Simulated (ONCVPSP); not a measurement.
# Nickel: generating and testing an ONCV potential

Do these settings give a usable potential? It is generated, then checked for transferability, scattering, ghosts and hardness.

Method: ONCVPSP 4.0.1.1 (patched build), PBEsol, scalar-relativistic.

### 1 Starting point

Typed settings, in words:

* element: nickel (Ni, Z = 28)
* type: optimised norm-conserving Vanderbilt (ONCV)
* frozen core: [Ne]
* valence charge: 18
* reference configuration: 3s2 3p6 3d8 4s2
* partial waves: 3s+4s: rc 1.05 bohr, ncon 5, nbas 8, qcut 14 1/bohr, 3 projectors, debl 2.5 Ha; 3p: rc 0.75 bohr, ncon 4, nbas 8, qcut 9.9 1/bohr, 2 projectors, debl 1.5 Ha; 3d: rc 1.15 bohr, ncon 4, nbas 8, qcut 15.9 1/bohr, 2 projectors, debl 1.7 Ha
* local potential: polynomial inside 0.70 bohr (lpopt 5, dvloc0 -1 Ha)
* core correction: Teter function, fcfact 4.75, rcfact 1.7

An earlier all-electron run gives the scale for the radii.

All-electron outer shells of the reference configuration (PBEsol, scalar-relativistic, ld1.x):

| shell | level (eV) | outermost node (bohr) | outermost maximum (bohr) |
| --- | --- | --- | --- |
| 2p | -844.17 | – | 0.16 |
| 3s | -110.78 | 0.30 | 0.64 |
| 3p | -71.25 | 0.27 | 0.65 |
| 3d | -8.90 | – | 0.63 |
| 4s | -5.66 | 0.92 | 2.24 |
| 4p | -1.19 | 1.00 | 3.14 |

### 2 Generating the potential

File Ni.dat:

```
# ATOM AND REFERENCE CONFIGURATION
# atsym  z   nc   nv     iexc    psfile
  Ni 28.00    3    4  -116133      upf
#
#   n    l    f
    1    0    2.00
    2    0    2.00
    2    1    6.00
    3    0    2.00
    3    1    6.00
    3    2    8.00
    4    0    2.00
#
# PSEUDOPOTENTIAL AND OPTIMIZATION
# lmax
    2
#
#   l,   rc,      ep,       ncon, nbas, qcut
    0    1.05    0.00    5    8   14.00
    1    0.75    0.00    4    8    9.90
    2    1.15    0.00    4    8   15.90
#
# LOCAL POTENTIAL
# lloc, lpopt,  rc(5),   dvloc0
    4    5    0.70   -1.00
#
# VANDERBILT-KLEINMAN-BYLANDER PROJECTORs
# l, nproj, debl
    0    3    2.50
    1    2    1.50
    2    2    1.70
#
# MODEL CORE CHARGE
# icmod, fcfact, rcfact
    3    4.75    1.70
#
# LOG DERIVATIVE ANALYSIS
# epsh1, epsh2, depsh
   -6.00    5.00    0.04
#
# OUTPUT GRID
# rlmax, drl
    6.00    0.01
#
# TEST CONFIGURATIONS
# ncnf
    4
# nvcnf
#   n    l    f
    4
    3    0    2.00
    3    1    6.00
    3    2    8.00
    4    0    1.00
#
    4
    3    0    2.00
    3    1    6.00
    3    2    8.00
    4    0    0.00
#
    4
    3    0    2.00
    3    1    6.00
    3    2    7.00
    4    0    0.00
#
    4
    3    0    2.00
    3    1    5.00
    3    2    8.00
    4    0    2.00
#
```

Run with:

```console
$ oncvpsp.x < Ni.dat > Ni.out
```

What the program wrote to Ni.out (without the consistency checks and plot data):

```text
ONCVPSP  (Optimized Norm-Conservinng Vanderbilt PSeudopotential)
scalar-relativistic version 4.0.1.1, modified

#   n    l    f        energy (Ha)
    1    0    2.00    -3.0150409E+02
    2    0    2.00    -3.6045957E+01
    2    1    6.00    -3.1022624E+01
    3    0    2.00    -4.0709978E+00
    3    1    6.00    -2.6185621E+00
    3    2    8.00    -3.2709799E-01
    4    0    2.00    -2.0809704E-01

Reference configufation results
  iterations    31
  all-electron total energy (Ha)   -1.51923584D+03

Begin loop to  construct optimized pseudo wave functions
and semi-local pseudopoentials for all angular momenta

   Wellstate for l =  0  n =  5
     eigenvalue =   2.2919
     asymptotic potential =   2.7919
     half-point radius =  2.4956

Calculating optimized projector #   1

 for l=   0

    Fraction of norm inside rc  0.869003
    Optimizing pswf for qcut=  13.99 a_B^-1,  ecut=  97.80 Ha
    Residual kinetic energy error=  1.76D-06 Ha

    Energy error per electron        Cutoff
         Ha          eV             Ha
         0.01000     0.27211       55.81
         0.00100     0.02721       70.22
         0.00010     0.00272       81.44
         0.00001     0.00027       90.56

Calculating optimized projector #   2

 for l=   0

    Fraction of norm inside rc  0.028090
    Optimizing pswf for qcut=  13.99 a_B^-1,  ecut=  97.80 Ha
    Residual kinetic energy error=  2.49D-07 Ha

    Energy error per electron        Cutoff
         Ha          eV             Ha
         0.01000     0.27211       37.95
         0.00100     0.02721       56.56
         0.00010     0.00272       71.63
         0.00001     0.00027       83.26

Calculating optimized projector #   3

 for l=   0

    Fraction of norm inside rc  0.043971
    Optimizing pswf for qcut=  13.99 a_B^-1,  ecut=  97.80 Ha
    Residual kinetic energy error=  8.36D-07 Ha

    Energy error per electron        Cutoff
         Ha          eV             Ha
         0.01000     0.27211       45.54
         0.00100     0.02721       63.11
         0.00010     0.00272       77.15
         0.00001     0.00027       88.15

WARNING wellstate: negative energy specified for n= 4 l=  1
WARNING scattering state with energy  0.25000000
WARNING will be used for the first projector

   Wellstate for l =  1  n =  4
     eigenvalue =   0.2500
     asymptotic potential =   0.7500
     half-point radius =  3.2773

Calculating optimized projector #   1

 for l=   1

    Fraction of norm inside rc  0.518952
    Optimizing pswf for qcut=   9.91 a_B^-1,  ecut=  49.15 Ha
    Residual kinetic energy error=  2.11D-03 Ha

    Energy error per electron        Cutoff
         Ha          eV             Ha
         0.01000     0.27211       30.52
         0.00100     0.02721      107.04
         0.00010     0.00272      336.47
         0.00001     0.00027      389.58

Calculating optimized projector #   2

 for l=   1

    Fraction of norm inside rc  0.036407
    Optimizing pswf for qcut=   9.91 a_B^-1,  ecut=  49.15 Ha
    Residual kinetic energy error=  2.00D-04 Ha

    Energy error per electron        Cutoff
         Ha          eV             Ha
         0.01000     0.27211       23.28
         0.00100     0.02721       32.16
         0.00010     0.00272       70.85
         0.00001     0.00027      422.26

   Wellstate for l =  2  n =  4
     eigenvalue =   1.3729
     asymptotic potential =   1.8729
     half-point radius =  2.4740

Calculating optimized projector #   1

 for l=   2

    Fraction of norm inside rc  0.696228
    Optimizing pswf for qcut=  15.90 a_B^-1,  ecut= 126.34 Ha
    Residual kinetic energy error=  2.54D-07 Ha

    Energy error per electron        Cutoff
         Ha          eV             Ha
         0.01000     0.27211       70.61
         0.00100     0.02721       85.44
         0.00010     0.00272       97.44
         0.00001     0.00027      107.24

Calculating optimized projector #   2

 for l=   2

    Fraction of norm inside rc  0.124033
    Optimizing pswf for qcut=  15.90 a_B^-1,  ecut= 126.34 Ha
    Residual kinetic energy error=  3.74D-08 Ha

    Energy error per electron        Cutoff
         Ha          eV             Ha
         0.01000     0.27211       66.50
         0.00100     0.02721       83.45
         0.00010     0.00272       96.99
         0.00001     0.00027      107.81

Construct Vanderbilt / Kleinmman-Bylander projectors

B matrix Hermiticity error, ll=   0
   1   2    4.3172E-04
   1   3   -9.1249E-04
   2   3    9.5887E-05

  Orthonormal projector coefficients  4.1096E+01  6.2661E+00  5.8186E-01

B matrix Hermiticity error, ll=   1
   1   2    3.6635E-04

  Orthonormal projector coefficients  1.6984E+01  5.9755E+00

B matrix Hermiticity error, ll=   2
   1   2    2.4639E-04

  Orthonormal projector coefficients -7.7974E+00 -2.8104E+00

Model core correction analysis
  based on d2Exc/dn_idn_j

d2excae - all-electron derivatives

   -4.268881D-02   -3.978022D-02   -2.924154D-02   -1.881640D-03
   -3.978040D-02   -3.827555D-02   -2.886828D-02   -2.273744D-03
   -2.924192D-02   -2.886851D-02   -2.659900D-02   -6.760615D-03
   -1.881595D-03   -2.273618D-03   -6.759041D-03   -3.281334D-02

d2excps - pseudofunction derivatives with no core correction

   -4.393420D-02   -4.160125D-02   -3.300718D-02   -1.990106D-03
   -4.160135D-02   -3.989906D-02   -3.209946D-02   -2.409692D-03
   -3.300748D-02   -3.209966D-02   -2.843048D-02   -6.934443D-03
   -1.990057D-03   -2.409568D-03   -6.932873D-03   -3.282141D-02

rms 2nd derivative error    1.992712E-03

rmatch, rhocmatch    0.3712   63.0910

Teter function model core charge with specified parameters

d2excps - pseudofunction derivatives with core correction

   -3.858173D-02   -3.637745D-02   -2.911332D-02   -1.661674D-03
   -3.637755D-02   -3.468179D-02   -2.834957D-02   -2.084920D-03
   -2.911355D-02   -2.834970D-02   -2.557602D-02   -6.697525D-03
   -1.661609D-03   -2.084781D-03   -6.695949D-03   -3.280175D-02

rms 2nd derivative error    1.849582E-03

Pseudoatom total energy -169.360149

Diagnostic tests using Vanderbilt-Kleinman-Bylander pseudopotentials
  1 or more projectors used as specified by nproj input data

   l    rcore       rmatch      e in        delta e   norm test  slope test

   0   1.0512465   1.0831647  -4.0709978   0.0000007   1.0002171   1.0002256
   0   1.0512465   1.0831647  -0.2080970   0.0000101   1.0000952   1.0000763
   0   1.0512465   1.0831647   2.2919030   0.0001752   1.0005242   1.0005242

   1   0.7519997   0.7748320  -2.6185621  -0.0000771   1.0002093   1.0003115
   1   0.7519997   0.7748320   0.2500000   0.0000469   1.0005092   1.0005092

   2   1.1568373   1.1919613  -0.3270980  -0.0000065   1.0001279   1.0001359
   2   1.1568373   1.1919613   1.3729020  -0.0000038   1.0003205   1.0003205

 Testing for bound ghosts
   n   l    E NL Schr. Eq   E Basis Diag.   E Cutoff

   1   0       -4.070997       -4.070965    316.33
   2   0       -0.208087        0.145940    316.33

   2   1       -2.618639       -2.606982    533.47

   3   2       -0.327104       -0.318365    257.36

 Testing for highly-localized positive-energy ghosts
       l    <radius>/rc     E Basis Diag.   E Cutoff

       0        0.820446       40.219403    316.33  WARNING - GHOST(+)

Test configuration 0

   n   l     f        eae           eps        diff
   1   0  2.0000 -301.50409289
   2   0  2.0000  -36.04595739
   2   1  6.0000  -31.02262425
   3   0  2.0000   -4.07099776   -4.07099709    6.64D-07
   3   1  6.0000   -2.61856205   -2.61863914   -7.71D-05
   3   2  8.0000   -0.32709799   -0.32710446   -6.47D-06
   4   0  2.0000   -0.20809704   -0.20808695    1.01D-05

    Total energies and differences
      AE_ref= -1.51923584D+03  AE_tst= -1.51923584D+03  dif=  0.00D+00
      PS_ref= -1.69360149D+02  PS_tst= -1.69360149D+02  dif=  6.82D-13
      PSP excitation error= -6.82D-13

Test configuration 1

   n   l     f        eae           eps        diff
   1   0  2.0000 -301.84076310
   2   0  2.0000  -36.37529413
   2   1  6.0000  -31.35257772
   3   0  2.0000   -4.40592003   -4.40575041    1.70D-04
   3   1  6.0000   -2.95400625   -2.95387596    1.30D-04
   3   2  8.0000   -0.65982914   -0.65994511   -1.16D-04
   4   0  1.0000   -0.48425497   -0.48419651    5.85D-05

    Total energies and differences
      AE_ref= -1.51923584D+03  AE_tst= -1.51889271D+03  dif=  3.43D-01
      PS_ref= -1.69360149D+02  PS_tst= -1.69017009D+02  dif=  3.43D-01
      PSP excitation error= -4.90D-06

Test configuration 2

   n   l     f        eae           eps        diff
   1   0  2.0000 -302.23184236
   2   0  2.0000  -36.75496809
   2   1  6.0000  -31.73320281
   3   0  2.0000   -4.79274460   -4.79235193    3.93D-04
   3   1  6.0000   -3.34120912   -3.34079590    4.13D-04
   3   2  8.0000   -1.04147512   -1.04176978   -2.95D-04

    Total energies and differences
      AE_ref= -1.51923584D+03  AE_tst= -1.51825836D+03  dif=  9.77D-01
      PS_ref= -1.69360149D+02  PS_tst= -1.68382711D+02  dif=  9.77D-01
      PSP excitation error=  4.05D-05

Test configuration 3

   n   l     f        eae           eps        diff
   1   0  2.0000 -302.98356898
   2   0  2.0000  -37.52766068
   2   1  6.0000  -32.50392377
   3   0  2.0000   -5.52157176   -5.52191739   -3.46D-04
   3   1  6.0000   -4.06174897   -4.06218444   -4.35D-04
   3   2  7.0000   -1.72832343   -1.72791023    4.13D-04

    Total energies and differences
      AE_ref= -1.51923584D+03  AE_tst= -1.51688258D+03  dif=  2.35D+00
      PS_ref= -1.69360149D+02  PS_tst= -1.67006783D+02  dif=  2.35D+00
      PSP excitation error= -1.01D-04

Test configuration 4

   n   l     f        eae           eps        diff
   1   0  2.0000 -302.30514820
   2   0  2.0000  -36.73800898
   2   1  6.0000  -31.72684620
   3   0  2.0000   -4.70113573   -4.70108274    5.30D-05
   3   1  5.0000   -3.24159626   -3.24080342    7.93D-04
   3   2  8.0000   -0.91226575   -0.91328210   -1.02D-03
   4   0  2.0000   -0.55585462   -0.55570223    1.52D-04

    Total energies and differences
      AE_ref= -1.51923584D+03  AE_tst= -1.51631812D+03  dif=  2.92D+00
      PS_ref= -1.69360149D+02  PS_tst= -1.66441859D+02  dif=  2.92D+00
      PSP excitation error= -5.73D-04
```

Wall time 7.4 s (1 thread of Neoverse-N1, shared host).

The projector energies used in the p channel were -2.619, 0.250 Ha; the program set a typed value aside.

Partial waves on a coarse radial grid (AE all-electron, PS pseudo):

| r (bohr) | 3d AE | 3d PS | 3s AE | 3s PS |
| --- | --- | --- | --- | --- |
| 0.057 | 0.0251 | 0.0048 | 0.1650 | 0.0332 |
| 0.115 | 0.1275 | 0.0367 | -0.4872 | 0.0885 |
| 0.172 | 0.2793 | 0.1128 | -0.6910 | 0.1797 |
| 0.230 | 0.4476 | 0.2401 | -0.4893 | 0.3151 |
| 0.288 | 0.6036 | 0.4067 | -0.0915 | 0.4878 |
| 0.345 | 0.7321 | 0.5869 | 0.3296 | 0.6779 |
| 0.402 | 0.8318 | 0.7584 | 0.6959 | 0.8678 |
| 0.460 | 0.9045 | 0.9019 | 0.9783 | 1.0394 |
| 0.518 | 0.9507 | 1.0002 | 1.1641 | 1.1717 |
| 0.575 | 0.9744 | 1.0501 | 1.2638 | 1.2537 |
| 0.632 | 0.9810 | 1.0603 | 1.2978 | 1.2867 |
| 0.690 | 0.9741 | 1.0410 | 1.2815 | 1.2748 |
| 0.747 | 0.9573 | 1.0053 | 1.2308 | 1.2280 |
| 0.805 | 0.9331 | 0.9623 | 1.1564 | 1.1556 |
| 0.862 | 0.9045 | 0.9195 | 1.0705 | 1.0702 |
| 0.920 | 0.8720 | 0.8782 | 0.9769 | 0.9767 |
| 0.977 | 0.8382 | 0.8402 | 0.8840 | 0.8838 |
| 1.035 | 0.8029 | 0.8032 | 0.7919 | 0.7917 |
| 1.092 | 0.7680 | 0.7679 | 0.7060 | 0.7058 |
| 1.150 | 0.7327 | 0.7326 | 0.6246 | 0.6244 |
| 1.208 | 0.6981 | 0.6981 | 0.5499 | 0.5498 |
| 1.265 | 0.6651 | 0.6650 | 0.4833 | 0.4832 |
| 1.322 | 0.6331 | 0.6330 | 0.4235 | 0.4234 |
| 1.380 | 0.6018 | 0.6017 | 0.3690 | 0.3689 |
| 1.438 | 0.5717 | 0.5717 | 0.3208 | 0.3207 |
| 1.495 | 0.5435 | 0.5435 | 0.2789 | 0.2788 |

Densities times 4π (e/bohr³); a dash where the program caps the true core:

| r (bohr) | pseudo valence | true core | model core |
| --- | --- | --- | --- |
| 0.057 | 2.028 | – | 292 |
| 0.172 | 15.17 | – | 236.6 |
| 0.288 | 42.41 | 241.4 | 153 |
| 0.402 | 65.49 | 37.91 | 78.53 |
| 0.518 | 67.76 | 5.187 | 30.04 |
| 0.632 | 53.33 | 0.7075 | 8.229 |
| 0.747 | 34.89 | 0.0943 | 1.336 |
| 0.862 | 21.19 | 0.01246 | 0.07281 |
| 0.977 | 12.72 | 0.001671 | 0.001957 |
| 1.092 | 7.727 | 0.0002257 | 0.005202 |
| 1.208 | 4.77 | 3.02e-05 | 0.0004186 |
| 1.322 | 3.062 | 4.216e-06 | 0.0001721 |
| 1.438 | 2.025 | 5.633e-07 | 0.0002057 |

### 3 The configuration tests of the same run

The tests as a table, with energies relative to 3s2 3p6 3d8 4s2.

```tsv
valence configuration	charge	ΔE all-electron (eV)	error AE − PS (meV)
3s2 3p6 3d8 4s1	+1	9.337	-0.1
3s2 3p6 3d8 4s0	+2	26.599	+1.1
3s2 3p6 3d7 4s0	+3	64.036	-2.7
3s2 3p5 3d8 4s2	+1	79.395	-16
```

### 4 Logarithmic derivatives

Taken from the files of the generation run. The phase is arctan(r·R′/R) of the radial function R, unwrapped, with energies in Ha. A pole is an energy at which the radial function vanishes at the test radius. The pseudo phase is shifted by a multiple of π to meet the all-electron one at the reference energy. Levels narrower than the energy grid can be missing from the poles. The last column is the largest difference on the grid between −0.5 and +0.5 Ha.

| channel | radius (bohr) | reference (Ha) | poles AE | poles PS | window around the reference with phases within 0.05 rad (Ha) | largest difference near zero (rad) |
| --- | --- | --- | --- | --- | --- | --- |
| s | 1.06 | -0.21 | -2.28 | -2.28 | the whole range | 0.000 |
| p | 0.76 | -2.62 | none | none | the whole range | 0.000 |
| d | 1.17 | -0.33 | 1.01 | 1.01 | the whole range | 0.000 |

Phases (rad) along the scan:

| E (Ha) | d AE | d PS | p AE | p PS |
| --- | --- | --- | --- | --- |
| -5.96 | 1.234 | 1.234 | -0.036 | -0.036 |
| -5.40 | 1.208 | 1.208 | -0.242 | -0.242 |
| -4.84 | 1.176 | 1.176 | -0.441 | -0.441 |
| -4.28 | 1.135 | 1.135 | -0.622 | -0.622 |
| -3.72 | 1.079 | 1.079 | -0.776 | -0.776 |
| -3.16 | 0.998 | 0.998 | -0.904 | -0.904 |
| -2.60 | 0.869 | 0.869 | -1.009 | -1.009 |
| -2.04 | 0.639 | 0.638 | -1.096 | -1.096 |
| -1.48 | 0.178 | 0.178 | -1.167 | -1.167 |
| -0.92 | -0.543 | -0.543 | -1.227 | -1.227 |
| -0.36 | -1.080 | -1.080 | -1.277 | -1.277 |
| 0.20 | -1.357 | -1.357 | -1.321 | -1.321 |
| 0.76 | -1.517 | -1.517 | -1.358 | -1.358 |
| 1.32 | -1.629 | -1.629 | -1.391 | -1.391 |
| 1.88 | -1.721 | -1.721 | -1.420 | -1.420 |
| 2.44 | -1.812 | -1.812 | -1.447 | -1.447 |
| 3.00 | -1.915 | -1.915 | -1.470 | -1.470 |
| 3.56 | -2.048 | -2.048 | -1.492 | -1.492 |
| 4.12 | -2.244 | -2.244 | -1.512 | -1.512 |
| 4.68 | -2.563 | -2.562 | -1.531 | -1.531 |

### 5 Convergence and ghost test

Read off the output, the cutoffs (Ha) at which the residual kinetic energy of the hardest occupied pseudo-wave falls to 1 and 0.1 mHa per electron: 107 Ha and 336 Ha.

The program's own ghost test: no bound ghost flagged; GHOST(+) flagged for s at 1094.4 eV.

Cutoff (Ha) at which the first wave of each channel reaches a given error (Ha per electron):

| error | s | p | d |
| --- | --- | --- | --- |
| 1.0e-02 | 55.8 | 30.5 | 70.6 |
| 3.2e-03 | 63.6 | 35.9 | 78.5 |
| 1.0e-03 | 70.2 | 107.0 | 85.4 |
| 3.2e-04 | 76.3 | 286.0 | 91.8 |
| 1.0e-04 | 81.4 | 336.5 | 97.4 |
| 3.2e-05 | 86.4 | 364.7 | 102.4 |
| 1.0e-05 | 90.6 | 389.6 | 107.2 |

### 6 Results

| quantity | value |
| --- | --- |
| cutoffs for 1 and 0.1 mHa per electron, occupied waves | 107 Ha and 336 Ha |
| bound ghosts | none found |
| GHOST(+) flags | s at 1094 eV |
| largest test error (AE − PS) | -16 meV, for 3s2 3p5 3d8 4s2 |
| largest phase difference near zero energy, channels read | 0.000 rad |
| rms error of d²Exc/dn², without and with the model core | 1.99 and 1.85 mHa |
| projector energies reset by the program | p: -2.619, 0.250 Ha |

In words: The worst unpolarised test, 3s2 3p5 3d8 4s2, is off by 16 meV on 79.4 eV; by total energies transferability rates as good. By its cutoff, 107 Ha for the looser tolerance, it is very hard. The tighter tolerance needs 336 Ha, and converged work needs a cutoff nearer that. At the looser tolerance the 3p wave is the slowest; 3d needs 85 Ha. The program's ghost test flags no bound state. Near zero energy the phases of the channels with partial waves agree within 0.001 rad. The program also flags highly localised states, GHOST(+) (s). These are tests on the free atom; a crystal test is still owed.
